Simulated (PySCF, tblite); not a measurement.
**C7H16BP: geometry, infrared bands and NMR shifts**

What infrared bands and NMR shifts should C7H16BP (`[BH3-][P+]12CCC(CC1)CC2`) show?

Programs: tblite 0.8.0 and PySCF 2.14.0, with density-fitted response routines of our own. Each step states its level of theory. These are calculated values for one molecule in the gas phase, unless marked as measured. Atoms are numbered from 0 throughout.

### 1 The starting structure

25 atoms, charge 0, multiplicity 1; geometry from: force field or distance geometry start.

Bonds of the start (Å): B0–P1 1.88, P1–C2 1.80, C2–C3 1.53, C3–C4 1.52, C4–C5 1.50, C5–C6 1.52, C4–C7 1.51, C7–C8 1.52, C6–P1 1.81, C8–P1 1.83, B0–H9 1.20, B0–H10 1.19, B0–H11 1.18, C2–H12 1.10, C2–H13 1.11, C3–H14 1.13, C3–H15 1.09, C4–H16 1.12, C5–H17 1.11, C5–H18 1.12, C6–H19 1.12, C6–H20 1.10, C7–H21 1.10, C7–H22 1.13, C8–H23 1.11, C8–H24 1.10.

### 2 Geometry optimisation with GFN2-xTB

Job settings and geometry (Å):

```
{"job": {"kind": "relax", "xc": "GFN2-xTB", "basis": "xTB"}, "charge": 0, "multiplicity": 1}
B      2.724900    -0.599800    -0.650900
P      0.934700    -0.203000    -0.246600
C      0.504300     1.532800    -0.465300
C     -0.994300     1.623200    -0.192200
C     -1.564700     0.328200     0.356600
C     -1.615300    -0.790400    -0.645500
C     -0.262400    -1.135900    -1.238600
C     -0.907300    -0.026500     1.665700
C      0.492200    -0.604800     1.486100
H      2.841900    -1.666600    -1.179100
H      3.415300    -0.650200     0.320300
H      3.161600     0.270500    -1.324000
H      1.067500     2.187000     0.211500
H      0.659100     1.767300    -1.539000
H     -1.114100     2.379200     0.635900
H     -1.551700     2.017900    -1.042900
H     -2.630000     0.564500     0.604700
H     -2.273600    -0.512700    -1.496800
H     -2.000900    -1.707200    -0.134800
H     -0.059800    -2.233200    -1.117000
H     -0.185800    -0.824500    -2.294000
H     -1.510200    -0.722900     2.271500
H     -0.773400     0.934900     2.237200
H      0.420200    -1.710000     1.576400
H      1.210600    -0.193700     2.210000
```

Started as:

```console
$ OMP_NUM_THREADS=1 python probes_run.py task.json out
```

One launch serves the whole session: the jobs run in the order shown.

Output:

```text
step      E/eV     max force
  0    -732.00127    3.221
  1    -732.33339    1.424
  2    -732.48272    1.116
  3    -732.60503    0.671
  4    -732.65822    0.587
  5    -732.67466    0.291
  6    -732.68437    0.257
  7    -732.69501    0.309
  8    -732.70544    0.347
  9    -732.71369    0.211
 10    -732.71954    0.156
 11    -732.72329    0.098
 12    -732.72590    0.125
 13    -732.72855    0.135
 14    -732.73159    0.122
 15    -732.73472    0.121
 16    -732.73727    0.095
 17    -732.73897    0.104
 18    -732.74024    0.108
 19    -732.74144    0.085
 20    -732.74258    0.084
 21    -732.74369    0.080
 22    -732.74495    0.087
 23    -732.74645    0.072
 24    -732.74806    0.090
 25    -732.74957    0.099
 26    -732.75105    0.095
 27    -732.75271    0.096
 28    -732.75459    0.106
 29    -732.75634    0.081
 30    -732.75773    0.071
 31    -732.75896    0.086
 32    -732.76040    0.089
 33    -732.76218    0.089
 34    -732.76406    0.086
 35    -732.76586    0.100
 36    -732.76781    0.102
 37    -732.77044    0.102
 38    -732.77442    0.141
 39    -732.77983    0.147
 40    -732.78489    0.143
 41    -732.78769    0.104
 42    -732.78625    0.211
 43    -732.79070    0.096
 44    -732.79197    0.078
 45    -732.79468    0.085
 46    -732.79604    0.087
 47    -732.79768    0.077
 48    -732.79904    0.075
 49    -732.80046    0.071
 50    -732.80182    0.073
 51    -732.80337    0.095
 52    -732.80535    0.097
 53    -732.80774    0.111
 54    -732.81018    0.122
 55    -732.81252    0.117
 56    -732.81388    0.176
 57    -732.81732    0.111
 58    -732.82051    0.085
 59    -732.82396    0.084
 60    -732.82563    0.072
 61    -732.82734    0.060
 62    -732.82875    0.058
 63    -732.82943    0.054
 64    -732.82982    0.038
 65    -732.83004    0.027
 66    -732.83017    0.022
 67    -732.83028    0.020
 68    -732.83039    0.019
 69    -732.83047    0.019
 70    -732.83053    0.015
 71    -732.83056    0.009
```

The steps of the relaxation: (not every step is listed)

```csv
step,energy from step 0 (eV),largest force (eV/Å)
0,0.0000,3.2214
1,-0.3321,1.4241
2,-0.4814,1.1163
3,-0.6038,0.6712
4,-0.6570,0.5874
5,-0.6734,0.2910
6,-0.6831,0.2567
7,-0.6937,0.3089
8,-0.7042,0.3473
13,-0.7273,0.1346
18,-0.7390,0.1083
23,-0.7452,0.0720
28,-0.7533,0.1062
33,-0.7609,0.0891
38,-0.7731,0.1411
43,-0.7894,0.0963
48,-0.7978,0.0753
53,-0.8065,0.1112
58,-0.8192,0.0846
63,-0.8282,0.0540
66,-0.8289,0.0223
67,-0.8290,0.0201
68,-0.8291,0.0193
69,-0.8292,0.0187
70,-0.8293,0.0149
71,-0.8293,0.0094
```

Close pairs (by a distance rule), those that changed most:

| bond | before (Å) | after (Å) | change (Å) |
| --- | --- | --- | --- |
| P1–C2 | 1.802 | 1.841 | +0.039 |
| B0–P1 | 1.878 | 1.917 | +0.039 |
| C3–H14 | 1.128 | 1.092 | -0.035 |
| C7–H22 | 1.126 | 1.092 | -0.035 |
| C4–C5 | 1.503 | 1.534 | +0.031 |
| C6–H19 | 1.122 | 1.092 | -0.030 |
| C4–C7 | 1.507 | 1.534 | +0.026 |
| C5–H18 | 1.118 | 1.092 | -0.026 |

The next job starts from the end point, and lists it.

### 3 Harmonic vibrations with GFN2-xTB

Job settings and geometry (Å):

```
{"job": {"kind": "ir", "xc": "GFN2-xTB", "basis": "xTB"}, "charge": 0, "multiplicity": 1}
B      2.877800    -0.662167    -0.713042
P      1.068918    -0.229235    -0.249721
C      0.509338     1.524024    -0.294740
C     -1.021615     1.611369    -0.246257
C     -1.648278     0.369159     0.399103
C     -1.635305    -0.811507    -0.579618
C     -0.272807    -0.971847    -1.265040
C     -0.913748     0.004119     1.694996
C      0.435764    -0.672386     1.420687
H      2.952521    -1.841299    -0.550882
H      3.558460    -0.032602     0.034944
H      2.985966    -0.330099    -1.853087
H      0.967159     2.027856     0.560898
H      0.907459     1.996540    -1.195500
H     -1.318455     2.500577     0.314452
H     -1.423222     1.717016    -1.255606
H     -2.690170     0.598324     0.647911
H     -2.408940    -0.663752    -1.336781
H     -1.887921    -1.720820    -0.030861
H     -0.035209    -2.023370    -1.441169
H     -0.248911    -0.468882    -2.235764
H     -1.541015    -0.663052     2.291262
H     -0.763927     0.915284     2.277309
H      0.352393    -1.761990     1.450586
H      1.182811    -0.387114     2.165055
```

Output:

```text
mode    cm-1     km/mol
  1     109.5      6.08
  2     111.3      6.13
  3     145.4      0.01
  4     157.2      0.01
  5     215.3      0.00
  6     216.1      0.01
  7     312.7      0.40
  8     313.0      0.42
  9     352.1      4.43
 10     445.1      3.72
 11     445.5      3.66
 12     566.3     15.26
 13     671.5      1.91
 14     712.4     20.70
 15     713.4     21.29
 16     730.3     47.50
 17     757.0      3.76
 18     758.0      4.24
 19     816.7      6.94
 20     819.1     34.32
 21     820.3     33.29
 22     834.5      8.84
 23     912.3     15.79
 24     939.2      0.49
 25     939.4      0.47
 26     991.7      8.98
 27     992.0      8.80
 28    1073.4     27.10
 29    1082.7    181.05
 30    1091.7      2.07
 31    1093.6      0.05
 32    1094.1      0.10
 33    1160.4      3.33
 34    1160.8      3.44
 35    1195.0      2.66
 36    1195.2      2.53
 37    1199.5     10.53
 38    1208.0     42.10
 39    1208.8     42.58
 40    1249.8      4.28
 41    1251.3      0.40
 42    1251.7      0.54
 43    1308.0      1.92
 44    1308.4      2.02
 45    1344.4      0.60
 46    1344.6      0.60
 47    1347.1      3.53
 48    1445.7      3.00
 49    1446.3      2.98
 50    1449.1      1.53
 51    1491.8      2.07
 52    1492.2      2.05
 53    1504.7      0.07
 54    2424.3    198.72
 55    2429.7    188.08
 56    2441.6    156.31
 57    2930.4     34.38
 58    2940.9      5.14
 59    2944.3      7.82
 60    2945.4      9.07
 61    2962.8     10.37
 62    2964.4     17.09
 63    2965.7     10.42
 64    2966.3     37.07
 65    2968.0     57.39
 66    2969.2     55.38
 67    2985.3     51.64
 68    2986.2     71.32
 69    2988.6     62.92
```

Which atoms move in the most intense modes:

| cm⁻¹ | km/mol | atoms |
| --- | --- | --- |
| 1083 | 181.1 | H9 26 %, H11 26 %, H10 26 %, B0 15 % |
| 2424 | 198.7 | H9 60 %, H11 30 % |
| 2430 | 188.1 | H11 50 %, H9 23 %, H10 19 % |
| 2442 | 156.3 | H10 74 %, H11 13 %, H9 10 % |
| 2968 | 57.4 | H17 33 %, H21 19 %, H23 15 % |
| 2969 | 55.4 | H14 55 % |
| 2986 | 71.3 | H18 44 %, H22 31 %, H17 10 % |
| 2989 | 62.9 | H15 72 %, H14 15 % |

### 4 NMR shieldings: PBE0/pcSseg-1

The job, as its differences from that of step 3:

```diff
@@ -1,2 +1,2 @@
-{"job": {"kind": "ir", "xc": "GFN2-xTB", "basis": "xTB"}, "charge": 0, "multiplicity": 1}
+{"job": {"kind": "nmr", "xc": "PBE0", "basis": "pcSseg-1"}, "charge": 0, "multiplicity": 1}
 B      2.877800    -0.662167    -0.713042
```

Method: GIAO PBE0/pcSseg-1 NMR shielding, non-relativistic, gas phase.

Output:

```text
coarse grid: 20232 points
cycle   1  E = -641.8990681606  dE =  1.107e+00  |g| = 5.109e-01  |ddm| = 4.476e+00
cycle   2  E = -641.9095381325  dE = -1.047e-02  |g| = 4.956e-01  |ddm| = 1.152e+00
cycle   3  E = -641.9785382873  dE = -6.900e-02  |g| = 6.497e-02  |ddm| = 5.571e-01
cycle   4  E = -641.9793959113  dE = -8.576e-04  |g| = 2.690e-02  |ddm| = 1.067e-01
cycle   5  E = -641.9795986985  dE = -2.028e-04  |g| = 4.738e-03  |ddm| = 3.468e-02
cycle   6  E = -641.9796041659  dE = -5.467e-06  |g| = 1.264e-03  |ddm| = 6.568e-03
final grid: 187544 points
cycle   7  E = -642.0372760208  dE = -7.776e-05  |g| = 1.087e-02  |ddm| = 5.750e-02
cycle   8  E = -642.0372608536  dE =  1.517e-05  |g| = 1.357e-02  |ddm| = 2.167e-02
cycle   9  E = -642.0373064220  dE = -4.557e-05  |g| = 1.364e-03  |ddm| = 1.314e-02
cycle  10  E = -642.0373069183  dE = -4.963e-07  |g| = 2.438e-04  |ddm| = 1.936e-03
cycle  11  E = -642.0373069343  dE = -1.596e-08  |g| = 6.406e-05  |ddm| = 3.718e-04
cycle  12  E = -642.0373069353  dE = -9.907e-10  |g| = 1.984e-05  |ddm| = 1.054e-04
converged SCF energy = -642.0373069353

GIAO shielding tensors (ppm)
atom      isotropic    diamagn.    paramagn.     s11        s22        s33       span
  0 B      150.440     188.096     -37.657    145.939    146.143    159.237     13.297
  1 P      353.978     965.548    -611.570    336.907    340.985    384.042     47.135
  2 C      166.988     253.297     -86.309    159.983    165.516    175.464     15.481
  3 C      159.748     246.791     -87.043    152.829    156.125    170.288     17.458
  4 C      161.048     248.361     -87.313    159.855    159.990    163.301      3.446
  5 C      159.706     246.812     -87.106    152.513    156.294    170.310     17.797
  6 C      166.912     253.444     -86.531    159.562    165.285    175.890     16.328
  7 C      159.721     246.811     -87.090    152.744    156.235    170.183     17.439
  8 C      167.011     253.301     -86.290    159.488    165.871    175.673     16.184
  9 H       31.183      28.799       2.384     27.329     29.546     36.674      9.344
 10 H       31.175      28.747       2.427     27.315     29.491     36.718      9.403
 11 H       31.175      28.794       2.380     27.324     29.537     36.664      9.340
 12 H       30.090      31.845      -1.754     25.849     27.641     36.781     10.932
 13 H       30.003      31.199      -1.197     24.705     28.223     37.079     12.374
 14 H       29.755      30.165      -0.410     24.236     27.561     37.467     13.231
 15 H       30.073      31.125      -1.052     25.949     27.334     36.936     10.986
 16 H       30.244      31.652      -1.408     26.403     26.419     37.910     11.507
 17 H       29.754      30.191      -0.436     24.240     27.565     37.458     13.218
 18 H       30.078      31.138      -1.061     25.943     27.352     36.938     10.995
 19 H       30.003      31.298      -1.295     24.678     28.321     37.010     12.332
 20 H       30.086      31.943      -1.858     25.843     27.713     36.701     10.858
 21 H       29.747      30.166      -0.418     24.227     27.565     37.451     13.224
 22 H       30.065      31.099      -1.034     25.916     27.342     36.936     11.020
 23 H       30.091      31.878      -1.787     25.781     27.701     36.790     11.009
 24 H       29.989      31.195      -1.206     24.688     28.245     37.035     12.347
```

Run time: 55 s. Hardware: 1 thread of Arm Neoverse V1, shared host; peak memory 1.2 GiB.

Shifts follow as δ = σ(reference) − σ, with reference shieldings (ppm) from runs at the same level and on the same kind of geometry: ¹H TMS 31.72, ¹³C TMS 186.9, ³¹P H3PO4 318.4, ¹¹B BF3·OEt2 100.1. The references are single molecules in the gas phase, so shifts against H2O, NH3, PH3, H3PO4 or CFCl3 are not on the usual liquid scales and can be off by tens of ppm. Atoms listed in one row are averaged.

```
                       atoms                                        environment  σ (ppm)  δ (ppm)  δ scaled to CDCl3
                  C3, C5, C7                                  sp3 CH2 in a ring    159.7     27.2               24.6
                          C4                                   sp3 CH in a ring    161.0     25.9               23.3
                  C2, C6, C8                                sp3 CH2 bonded to P    167.0     20.0               17.6
H14, H15, H17, H18, H21, H22                   hydrogen on an sp3 CH2 in a ring    29.91     1.81               1.81
H12, H13, H19, H20, H23, H24                 hydrogen on an sp3 CH2 bonded to P    30.04     1.67               1.68
                         H16                    hydrogen on an sp3 CH in a ring    30.24     1.47               1.49
                H9, H10, H11                    hydrogen on a boron bonded to P    31.18     0.54                  –
                          B0                             boron bonded to P, 3 H    150.4    -50.4                  –
                          P1  phosphorus bonded to 3 C, B, in a 6-membered ring    354.0    -35.6                  –
```

The scaled column applies a straight-line fit of computed shieldings to shifts measured in CDCl3 (root-mean-square error 0.16 ppm for H, 1.9 ppm for C).

Charges from the same density, by scheme (e):

| atoms | Mulliken | IAO | Hirshfeld | ESP fit |
| --- | --- | --- | --- | --- |
| B0 | -0.13 | -0.69 | -0.17 | -0.36 |
| P1 | 0.22 | 1.04 | 0.38 | 0.38 |
| C2, C6, C8 | -0.37 | -0.47 | -0.10 | -0.10 |
| C3, C5, C7 | -0.11 | -0.26 | -0.07 | -0.21 |
| C4 | -0.41 | -0.11 | -0.03 | 0.31 |

Mayer bond orders: B0–P1 0.89, P1–C2 0.95, C2–C3 1.00, C3–C4 1.01, C4–C5 1.01, C5–C6 1.00, C4–C7 1.01, C7–C8 1.00, C6–P1 0.95, C8–P1 0.95.

Ring of atoms P1, C2, C3, C4, C5, C6: NICS(0) -3.5, NICS(1) -3.9, NICS(1)zz -4.4 ppm (means of both faces; NICS(1) differs between them: -5.3 and -2.6).

The two faces differ (NICS(1)zz -10.0 and 1.2 ppm).

Ring of atoms P1, C2, C3, C4, C7, C8: NICS(0) -3.5, NICS(1) -3.9, NICS(1)zz -4.4 ppm (means of both faces; NICS(1) differs between them: -5.3 and -2.6).

The two faces differ (NICS(1)zz 1.2 and -9.9 ppm).

### 5 Summary of results

| quantity | value |
| --- | --- |
| strongest single infrared mode (GFN2-xTB) | 2424 cm⁻¹, 199 km/mol |
| zero-point energy (GFN2-xTB) | 135.2 kcal/mol |
| ¹³C shifts against TMS (PBE0/pcSseg-1, means over atoms taken as alike) | 27.2, 25.9, 20.0 ppm |
| ¹H shifts against TMS (PBE0/pcSseg-1, means over atoms taken as alike) | 1.81, 1.67, 1.47, 0.54 ppm |
| ¹¹B shifts against BF3·OEt2 (PBE0/pcSseg-1) | -50.4 ppm |
| ³¹P shifts against H3PO4 (PBE0/pcSseg-1) | -35.6 ppm |

Relaxing lowered the energy by 0.829 eV in 71 steps; the close pair that moved most is P1–C2, from 1.802 to 1.841 Å. All 69 modes are real, so the xTB geometry is a minimum. The strongest single mode, at 2424 cm⁻¹, moves mainly H9 and H11. GFN2-xTB is a fitted tight-binding method: band positions and strengths are rough. Its intensities can rank the bands wrongly. At PBE0/pcSseg-1: The widest tensor belongs to P1: span 47 ppm, with a paramagnetic part of -612 ppm.
